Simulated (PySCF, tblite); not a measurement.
# C₄H₈GeO₂Si: geometry, infrared bands and NMR shifts

What infrared bands and NMR shifts should C₄H₈GeO₂Si (`O[SiH2][GeH2][c]1ccoc1`) show?

Computed with tblite 0.8.0 and PySCF 2.14.0, with density-fitted response routines of our own, on a single molecule in the gas phase. Atoms count from 0, in the outputs and in this text.

## (1) The starting structure

16 atoms, charge 0, multiplicity 1; geometry from: force field or distance geometry start.

Bonds of the start (Å): O0–Si1 1.73, Si1–Ge2 2.34, Ge2–C3 1.92, C3–C4 1.41, C4–C5 1.38, C5–O6 1.33, O6–C7 1.30, C7–C3 1.38, O0–H8 1.01, Si1–H9 1.49, Si1–H10 1.45, Ge2–H11 1.56, Ge2–H12 1.54, C4–H13 1.07, C5–H14 1.08, C7–H15 1.07.

## (2) Optimising the geometry with GFN2-xTB

What the job is given:

```
{"job": {"kind": "relax", "xc": "GFN2-xTB", "basis": "xTB"}, "charge": 0, "multiplicity": 1}
O     -2.767000     1.487500     0.430300
Si    -2.513000    -0.211800     0.257300
Ge    -0.745600    -0.495900    -1.247000
C      0.904700    -0.054100    -0.380400
C      1.302600    -0.605700     0.855800
C      2.534000    -0.038300     1.114800
O      2.848700     0.784100     0.122700
C      1.908600     0.800200    -0.775700
H     -1.903800     1.887100     0.758000
H     -1.993700    -0.765700     1.539900
H     -3.675800    -0.930900    -0.219300
H     -0.664400    -1.981900    -1.710200
H     -0.949900     0.349500    -2.512100
H      0.738800    -1.316900     1.427100
H      3.102100    -0.260900     2.011400
H      1.866200     1.362600    -1.684000
```

The run is started by

```bash
OMP_NUM_THREADS=1 python probes_run.py task.json out
```

This one command runs all jobs of the session in turn.

Standard output:

```text
step      E/eV     max force
  0    -664.98931    2.871
  1    -665.27374    1.478
  2    -665.36070    0.669
  3    -665.41790    1.165
  4    -665.46722    0.713
  5    -665.49891    0.493
  6    -665.52139    0.439
  7    -665.54631    0.528
  8    -665.55916    0.352
  9    -665.56820    0.255
 10    -665.57476    0.204
 11    -665.58166    0.245
 12    -665.58815    0.187
 13    -665.59270    0.185
 14    -665.59566    0.175
 15    -665.59771    0.113
 16    -665.59917    0.076
 17    -665.60032    0.099
 18    -665.60133    0.089
 19    -665.60214    0.075
 20    -665.60276    0.069
 21    -665.60335    0.069
 22    -665.60409    0.085
 23    -665.60503    0.098
 24    -665.60590    0.070
 25    -665.60643    0.055
 26    -665.60670    0.042
 27    -665.60694    0.044
 28    -665.60727    0.066
 29    -665.60772    0.085
 30    -665.60824    0.074
 31    -665.60872    0.051
 32    -665.60912    0.058
 33    -665.60948    0.059
 34    -665.60983    0.064
 35    -665.61022    0.052
 36    -665.61063    0.062
 37    -665.61107    0.052
 38    -665.61150    0.065
 39    -665.61188    0.055
 40    -665.61216    0.037
 41    -665.61238    0.038
 42    -665.61260    0.051
 43    -665.61287    0.048
 44    -665.61318    0.044
 45    -665.61348    0.050
 46    -665.61375    0.047
 47    -665.61400    0.058
 48    -665.61428    0.051
 49    -665.61459    0.043
 50    -665.61498    0.054
 51    -665.61542    0.061
 52    -665.61587    0.057
 53    -665.61620    0.044
 54    -665.61640    0.034
 55    -665.61653    0.029
 56    -665.61666    0.028
 57    -665.61682    0.029
 58    -665.61695    0.026
 59    -665.61704    0.019
 60    -665.61708    0.013
 61    -665.61711    0.013
 62    -665.61715    0.018
 63    -665.61721    0.029
 64    -665.61728    0.033
 65    -665.61734    0.023
 66    -665.61738    0.014
 67    -665.61741    0.017
 68    -665.61745    0.023
 69    -665.61752    0.031
 70    -665.61763    0.031
 71    -665.61772    0.025
 72    -665.61777    0.019
 73    -665.61781    0.015
 74    -665.61785    0.019
 75    -665.61789    0.017
 76    -665.61794    0.017
 77    -665.61796    0.012
 78    -665.61798    0.008
```

The steps of the relaxation: (not every step is listed)

| step | energy from step 0 (eV) | largest force (eV/Å) |
| --- | --- | --- |
| 0 | 0.0000 | 2.8713 |
| 1 | -0.2844 | 1.4781 |
| 2 | -0.3714 | 0.6692 |
| 3 | -0.4286 | 1.1647 |
| 4 | -0.4779 | 0.7133 |
| 5 | -0.5096 | 0.4926 |
| 6 | -0.5321 | 0.4395 |
| 7 | -0.5570 | 0.5281 |
| 8 | -0.5698 | 0.3516 |
| 14 | -0.6063 | 0.1750 |
| 20 | -0.6134 | 0.0688 |
| 26 | -0.6174 | 0.0425 |
| 32 | -0.6198 | 0.0583 |
| 38 | -0.6222 | 0.0652 |
| 44 | -0.6239 | 0.0439 |
| 50 | -0.6257 | 0.0540 |
| 56 | -0.6273 | 0.0285 |
| 62 | -0.6278 | 0.0181 |
| 68 | -0.6281 | 0.0228 |
| 73 | -0.6285 | 0.0148 |
| 74 | -0.6285 | 0.0193 |
| 75 | -0.6286 | 0.0170 |
| 76 | -0.6286 | 0.0168 |
| 77 | -0.6286 | 0.0116 |
| 78 | -0.6287 | 0.0083 |

Close pairs (by a distance rule), those that changed most:

```
   bond  before (Å)  after (Å)  change (Å)
 O0–Si1       1.727      1.623      -0.104
  O0–H8       1.006      0.953      -0.053
Ge2–H11       1.559      1.509      -0.049
  O6–C7       1.300      1.343      +0.043
 Ge2–C3       1.916      1.944      +0.029
Ge2–H12       1.535      1.510      -0.025
  C4–C5       1.380      1.357      -0.023
 Si1–H9       1.490      1.468      -0.022
```

The next job starts from the end point, and lists it.

## (3) Harmonic vibrations with GFN2-xTB

What the job is given:

```
{"job": {"kind": "ir", "xc": "GFN2-xTB", "basis": "xTB"}, "charge": 0, "multiplicity": 1}
O     -2.909787     1.352726     0.502397
Si    -2.607496    -0.222810     0.258070
Ge    -0.778452    -0.510064    -1.183487
C      0.933220    -0.112937    -0.350962
C      1.429221    -0.629049     0.881626
C      2.644794    -0.059249     1.079775
O      2.944782     0.776346     0.070273
C      1.908157     0.737647    -0.783257
H     -2.224183     1.975294     0.727983
H     -2.333765    -0.887755     1.538130
H     -3.867054    -0.675868    -0.313568
H     -0.650331    -1.915542    -1.718701
H     -0.768065     0.322599    -2.443648
H      0.934947    -1.333697     1.521155
H      3.369047    -0.159685     1.864571
H      1.967367     1.350987    -1.661769
```

Standard output:

```text
mode    cm-1     km/mol
  1     -12.7      1.13
  2      22.3      0.04
  3      54.7      1.53
  4     148.4      6.63
  5     161.7      0.40
  6     206.2      6.53
  7     236.7    118.34
  8     304.9     26.12
  9     329.0     33.80
 10     375.8      2.64
 11     456.8     21.69
 12     587.3     19.42
 13     599.7      2.93
 14     600.6     20.97
 15     641.8    281.33
 16     670.5    450.23
 17     727.1     54.05
 18     756.7      3.10
 19     775.7     82.27
 20     778.4     92.94
 21     788.8    441.97
 22     829.8      2.28
 23     854.5     12.49
 24     872.1    166.20
 25     901.5    136.94
 26     906.8      9.54
 27    1036.4     48.54
 28    1067.0     13.90
 29    1153.9      1.02
 30    1190.1     32.83
 31    1199.0     16.07
 32    1340.9      2.12
 33    1457.7    112.32
 34    1549.8      8.55
 35    1901.7    397.50
 36    1965.7    560.91
 37    2196.4    322.38
 38    2314.5    275.96
 39    3151.1     10.53
 40    3153.0     10.55
 41    3166.8     20.12
 42    3666.3     12.99
```

Which atoms move in the most intense modes:

| cm⁻¹ | km/mol | atoms |
| --- | --- | --- |
| 642 | 281.3 | H12 82 % |
| 670 | 450.2 | H11 64 %, C3 17 % |
| 789 | 442.0 | H8 43 %, H9 13 %, H10 12 % |
| 872 | 166.2 | H12 43 %, H11 42 % |
| 1902 | 397.5 | H12 55 %, H11 44 % |
| 1966 | 560.9 | H11 55 %, H12 44 % |
| 2196 | 322.4 | H9 97 % |
| 2314 | 276.0 | H10 97 % |

## (4) NMR shieldings: PBE0/pcSseg-1

Settings changed since step 3:

```diff
@@ -1,2 +1,2 @@
-{"job": {"kind": "ir", "xc": "GFN2-xTB", "basis": "xTB"}, "charge": 0, "multiplicity": 1}
+{"job": {"kind": "nmr", "xc": "PBE0", "basis": "pcSseg-1"}, "charge": 0, "multiplicity": 1}
 O     -2.909787     1.352726     0.502397
```

Level: GIAO PBE0/pcSseg-1 NMR shielding, non-relativistic, gas phase.

Standard output:

```text
coarse grid: 64688 points
cycle   1  E = -2673.0345328023  dE =  7.057e-01  |g| = 1.161e+00  |ddm| = 3.939e+00
cycle   2  E = -2672.8300328003  dE =  2.045e-01  |g| = 1.521e+00  |ddm| = 1.869e+00
cycle   3  E = -2673.1867870023  dE = -3.568e-01  |g| = 2.172e-01  |ddm| = 1.404e+00
cycle   4  E = -2673.1945186718  dE = -7.732e-03  |g| = 7.264e-02  |ddm| = 1.998e-01
cycle   5  E = -2673.1951100979  dE = -5.914e-04  |g| = 2.069e-02  |ddm| = 6.080e-02
cycle   6  E = -2673.1951911811  dE = -8.108e-05  |g| = 1.011e-02  |ddm| = 2.507e-02
cycle   7  E = -2673.1952134670  dE = -2.229e-05  |g| = 1.521e-03  |ddm| = 9.218e-03
cycle   8  E = -2673.1952138428  dE = -3.758e-07  |g| = 6.945e-04  |ddm| = 1.472e-03
final grid: 135192 points
cycle   9  E = -2673.1952385390  dE =  6.457e-08  |g| = 1.019e-03  |ddm| = 2.244e-03
cycle  10  E = -2673.1952382895  dE =  2.495e-07  |g| = 1.536e-03  |ddm| = 1.568e-03
cycle  11  E = -2673.1952387310  dE = -4.415e-07  |g| = 4.984e-05  |ddm| = 9.411e-04
cycle  12  E = -2673.1952387314  dE = -3.974e-10  |g| = 8.603e-06  |ddm| = 4.281e-05
converged SCF energy = -2673.1952387314

GIAO shielding tensors (ppm)
atom      isotropic    diamagn.    paramagn.     s11        s22        s33       span
  0 O      335.969     387.187     -51.218    292.355    343.385    372.167     79.812
  1 Si     372.886     877.610    -504.724    312.743    347.815    458.100    145.357
  2 Ge    1622.615    2757.999   -1135.384   1565.089   1597.280   1705.477    140.388
  3 C       71.102     261.508    -190.407     -9.309     52.825    169.789    179.098
  4 C       65.080     252.559    -187.478    -28.187     67.613    155.814    184.001
  5 C       38.149     255.896    -217.747    -42.678     48.882    108.243    150.921
  6 O       19.487     399.010    -379.523   -135.977    -57.116    251.554    387.531
  7 C       34.259     256.176    -221.917    -49.016     52.948     98.847    147.863
  8 H       31.295      33.105      -1.810     22.239     28.344     43.302     21.063
  9 H       25.794      28.741      -2.947     22.044     24.909     30.428      8.384
 10 H       26.216      27.348      -1.132     22.483     24.990     31.174      8.691
 11 H       27.593      29.813      -2.220     20.794     22.600     39.386     18.593
 12 H       27.498      30.607      -3.109     20.267     23.391     38.836     18.570
 13 H       24.939      33.062      -8.124     22.165     24.376     28.275      6.111
 14 H       24.031      30.425      -6.394     21.130     24.866     26.097      4.967
 15 H       24.217      32.787      -8.570     20.214     24.455     27.982      7.768
```

Wall time 73 s (1 thread of Arm Neoverse N1, shared host); peak memory 1 GiB.

Shifts follow as δ = σ(reference) − σ, with reference shieldings (ppm) from runs at the same level and on the same kind of geometry: 1H TMS 31.72, 13C TMS 186.9, 29Si TMS 349.2, 17O H2O 336.1, 73Ge GeMe4 1331. The references are single molecules in the gas phase, so shifts against H2O, NH3, PH3, H3PO4 or CFCl3 are not on the usual liquid scales and can be off by tens of ppm. Atoms listed in one row are averaged.

| atoms | environment | σ (ppm) | δ (ppm) |
| --- | --- | --- | --- |
| C7 | aromatic CH next to the ring oxygen | 34.3 | 152.7 |
| C5 | aromatic CH next to the ring oxygen | 38.1 | 148.8 |
| C4 | aromatic CH | 65.1 | 121.8 |
| C3 | substituted aromatic carbon | 71.1 | 115.8 |
| H14 | hydrogen on an aromatic CH next to the ring oxygen | 24.03 | 7.69 |
| H15 | hydrogen on an aromatic CH next to the ring oxygen | 24.22 | 7.50 |
| H13 | hydrogen on an aromatic CH | 24.94 | 6.78 |
| H9, H10 | hydrogen on a silicon bonded to Ge, O | 26.00 | 5.71 |
| H11, H12 | hydrogen on a germanium bonded to C, Si | 27.55 | 4.17 |
| H8 | hydrogen on an oxygen bonded to Si | 31.29 | 0.42 |
| O6 | aromatic ring oxygen | 19.5 | 316.6 |
| O0 | oxygen bonded to Si, H | 336.0 | 0.1 |
| Si1 | silicon bonded to Ge, O, 2 H | 372.9 | -23.7 |
| Ge2 | germanium bonded to C, Si, 2 H | 1623 | -292 |

The run also stored atomic charges by several schemes (e):

```
atoms  Mulliken    IAO  Hirshfeld  ESP fit
   O0     -0.55  -0.79      -0.31    -0.67
  Si1      0.81   0.78       0.32     0.61
  Ge2      0.09   0.30       0.22    -0.08
   C3     -0.50  -0.30      -0.13     0.05
   C4     -0.17  -0.22      -0.10    -0.37
   C5      0.17   0.00       0.00    -0.01
   O6     -0.35  -0.22      -0.06    -0.15
   C7      0.19   0.01       0.00    -0.06
```

Mayer bond orders: O0–Si1 1.01, Si1–Ge2 0.86, Ge2–C3 0.80, C3–C4 1.25, C4–C5 1.61, C5–O6 1.08, O6–C7 1.08, C7–C3 1.62.

Ring of atoms C3, C4, C5, O6, C7: NICS(0) -11.5, NICS(1) -10.6, NICS(1)zz -27.2 ppm (means of both faces).

## (5) Outcome

| quantity | value |
| --- | --- |
| strongest single infrared mode (GFN2-xTB) | 1966 cm⁻¹, 561 km/mol |
| zero-point energy (GFN2-xTB) | 64.5 kcal/mol |
| 13C shifts against TMS (PBE0/pcSseg-1) | 152.7, 148.8, 121.8, 115.8 ppm |
| 1H shifts against TMS (PBE0/pcSseg-1, means over atoms taken as alike) | 7.69, 7.50, 6.78, 5.71, 4.17, 0.42 ppm |
| 17O shifts against H2O (PBE0/pcSseg-1) | 316.6, 0.1 ppm |
| 29Si shifts against TMS (PBE0/pcSseg-1) | -23.7 ppm |
| 73Ge shifts against GeMe4 (PBE0/pcSseg-1) | -292 ppm |

In words: Relaxing lowered the energy by 0.629 eV in 78 steps; the close pair that moved most is O0–Si1, from 1.727 to 1.623 Å. The lowest mode is slightly imaginary (13i cm⁻¹), a soft motion within the noise of the Hessian, so the minimum is not strictly shown. The strongest single mode, at 1966 cm⁻¹, moves mainly H11 and H12. GFN2-xTB is a fitted tight-binding method: band positions and strengths are rough. Its intensities can rank the bands wrongly. At PBE0/pcSseg-1: Shielding is most anisotropic at O6 (span 388 ppm, paramagnetic term -380 ppm). NICS(1)zz of -27 ppm above the planar ring from C3 marks a diatropic (aromatic) ring current. Spin-orbit coupling is left out, which matters for shieldings and couplings at and beside the heavy atoms.
